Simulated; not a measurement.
# SnH6O (built from SMILES O.[SnH4]): a barrier at many levels of theory

Aim: the barrier and energy of one elementary step (Sn1–O7 formed, H2–H6 formed, Sn1–H2 broken, H6–O7 broken) from LDA up to coupled cluster, on fixed structures, to see where each rung fails.

Program: an electronic-structure code, Gaussian basis. Level of theory: single points in def2-TZVPP on PBE0-D4/def2-TZVP structures. These are calculated values, not measurements.

Levels: SPW92, PBE-D4, BLYP-D4, r2SCAN-D4, B97M-V, PBE0-D4, B3LYP-D4, r2SCAN0-D4, BHLYP-D4, CAM-B3LYP-D4, wB97X-V, wB97M-V, B2PLYP, PBE-QIDH, RPA on PBE, Hartree-Fock, MP2, CCSD, CCSD(T). The reference is CCSD(T) at the basis limit, from triple and quadruple zeta. Zero-point energies come from PBE0-D4 vibrations.

Cores are frozen in the correlated methods. Filled d shells of the heavier atoms are correlated. Core potentials replace the inner electrons past krypton, and spin-orbit coupling is left out. B3LYP uses VWN-RPA correlation. B2PLYP carries no dispersion term here.

81 further runs of the same task are left out: 1 that didn't finish, 80 set aside as unsound or not needed.

**1. Start, saddle and end, as given**

Charge 0, multiplicity 1. The folders r, ts and p hold the start, the saddle and the end; their coordinates stand in the first inputs.

```tsv
pair	r (Å)	ts (Å)	p (Å)
Sn1–O7	3.154	2.176	1.972
H2–H6	3.022	1.056	0.749
Sn1–H2	1.704	2.102	4.550
H6–O7	0.960	1.189	2.480
```

**2. SPW92/def2-TZVPP**

r/in.yaml

```yaml
crystal:
  periodic: [false, false, false]
  atoms:
    - {symbol: Sn, position_ang: [-1.152069, 0.281610, -0.403621]}
    - {symbol: H, position_ang: [-1.148080, -0.042463, 1.269525]}
    - {symbol: H, position_ang: [-0.837358, -1.121723, -1.308236]}
    - {symbol: H, position_ang: [-2.718101, 0.847537, -0.814386]}
    - {symbol: H, position_ang: [-0.045469, 1.522522, -0.778327]}
    - {symbol: H, position_ang: [1.777788, -0.789933, 1.384380]}
    - {symbol: O, position_ang: [1.732687, -0.681937, 0.431369]}
    - {symbol: H, position_ang: [2.390602, -0.015513, 0.219394]}
basis:
  gaussian: {orbitals: def2-TZVPP}
hamiltonian: {xc: lda}
```

ts/in.yaml

```yaml
crystal:
  periodic: [false, false, false]
  atoms:
    - {symbol: Sn, position_ang: [-0.633007, 0.134886, -0.518292]}
    - {symbol: H, position_ang: [-0.098763, 0.791885, 1.406048]}
    - {symbol: H, position_ang: [-0.221543, -0.818651, -1.890787]}
    - {symbol: H, position_ang: [-2.140538, -0.376244, 0.078063]}
    - {symbol: H, position_ang: [-0.512260, 1.770006, -0.989852]}
    - {symbol: H, position_ang: [0.655413, 0.075091, 1.227660]}
    - {symbol: O, position_ang: [1.028353, -0.807639, 0.523954]}
    - {symbol: H, position_ang: [1.922345, -0.769235, 0.163306]}
basis:
  gaussian: {orbitals: def2-TZVPP}
hamiltonian: {xc: lda}
```

p/in.yaml

```yaml
crystal:
  periodic: [false, false, false]
  atoms:
    - {symbol: Sn, position_ang: [-0.578108, -0.175767, -1.179550]}
    - {symbol: H, position_ang: [0.340500, 0.761656, 3.177069]}
    - {symbol: H, position_ang: [-0.440220, -1.487938, -2.265407]}
    - {symbol: H, position_ang: [-2.008459, -0.224289, -0.266179]}
    - {symbol: H, position_ang: [-0.355053, 1.313062, -1.987894]}
    - {symbol: H, position_ang: [0.493306, 0.478893, 2.500484]}
    - {symbol: O, position_ang: [0.829414, -0.355789, 0.189360]}
    - {symbol: H, position_ang: [1.718621, -0.309727, -0.167786]}
basis:
  gaussian: {orbitals: def2-TZVPP}
hamiltonian: {xc: lda}
```

The same command starts each run, in its folder.

On the command line:

```sh
$ dft run in.yaml --threads 2 --pin off --events-out ev --progress --plain --max-ram 4352MiB
```

After this run come: PBE-D4/def2-TZVPP; BLYP-D4/def2-TZVPP; r2SCAN-D4/def2-TZVPP; B97M-V/def2-TZVPP; PBE0-D4/def2-TZVPP; B3LYP-D4/def2-TZVPP; r2SCAN0-D4/def2-TZVPP; BHLYP-D4/def2-TZVPP; CAM-B3LYP-D4/def2-TZVPP; wB97X-V/def2-TZVPP; wB97M-V/def2-TZVPP; B2PLYP/def2-TZVPP; PBE-QIDH/def2-TZVPP; RPA on PBE/def2-TZVPP; CCSD(T)/def2-TZVPP; MP2/def2-QZVPP; SPW92/def2-SVP; PBE-D4/def2-SVP; PBE0-D4/def2-SVP; wB97M-V/def2-SVP; CCSD(T)/def2-SVP; Vibrations of the start structure; Vibrations of the end structure.

What does the calculation give? Wanted: barrier, CCSD(T)/CBS; reverse barrier, CCSD(T)/CBS; step energy, CCSD(T)/CBS; barrier with zero-point energy; step energy with zero-point energy; imaginary mode at the saddle; largest T1 diagnostic.

**Answer**, as computed:

| quantity | value |
| --- | --- |
| barrier, CCSD(T)/CBS | 1.700 eV |
| reverse barrier, CCSD(T)/CBS | 1.599 eV |
| step energy, CCSD(T)/CBS | +0.101 eV |
| barrier with zero-point energy | 1.614 eV |
| step energy with zero-point energy | -0.015 eV |
| imaginary mode at the saddle | 1327i cm⁻¹ |
| largest T1 diagnostic | 0.015 |

**Reading.** The functionals run from B2PLYP, off by +0.006 eV, to SPW92, off by -0.523 eV, against CCSD(T)/CBS. wB97M-V is as near within the digits shown. Mean unsigned error by rung: LDA 0.523, GGA 0.261, meta-GGA 0.154, hybrid 0.088, range-separated hybrid 0.012, double hybrid 0.020 eV. PBE-D4 gives a barrier 0.302 eV too low, outside chemical accuracy (1 kcal/mol, 0.043 eV). Every functional without exact exchange puts the barrier too low, the usual mark of self-interaction error, which favours the spread-out density of a saddle. The barrier rises with the share of exact exchange, from BLYP-D4 through B3LYP-D4 to BHLYP-D4 (-0.220, -0.066, +0.142 eV). Hartree-Fock, with no correlation, is off by +0.588 eV. Zero-point motion lowers the barrier by 0.086 eV.

Timing: 151 of the runs behind this (inputs of 2 to 8 atoms) took 0.15 s to 3.3 min of wall time each (median 3.1 s), on 2 threads of Arm Neoverse N1. For example: PBE-D4/def2-SVP (3 runs, 8 atoms), 1 to 1.1 s each; PBE-D4/def2-TZVPP (7 runs, 2 to 8 atoms), 0.15 to 2.8 s each; CAM-B3LYP-D4/def2-TZVPP (7 runs, 2 to 8 atoms), 0.2 to 4 s each; r2SCAN0-D4/def2-TZVPP (7 runs, 2 to 8 atoms), 0.55 to 6.5 s each; wB97M-V/def2-TZVPP (7 runs, 2 to 8 atoms), 0.35 to 12 s each; PBE0-D4/def2-TZVP (2 runs, 8 atoms), 2.5 to 3.3 min each. This isn't a like-for-like benchmark. The hosts were shared, so the times are rough. The program was a development build.
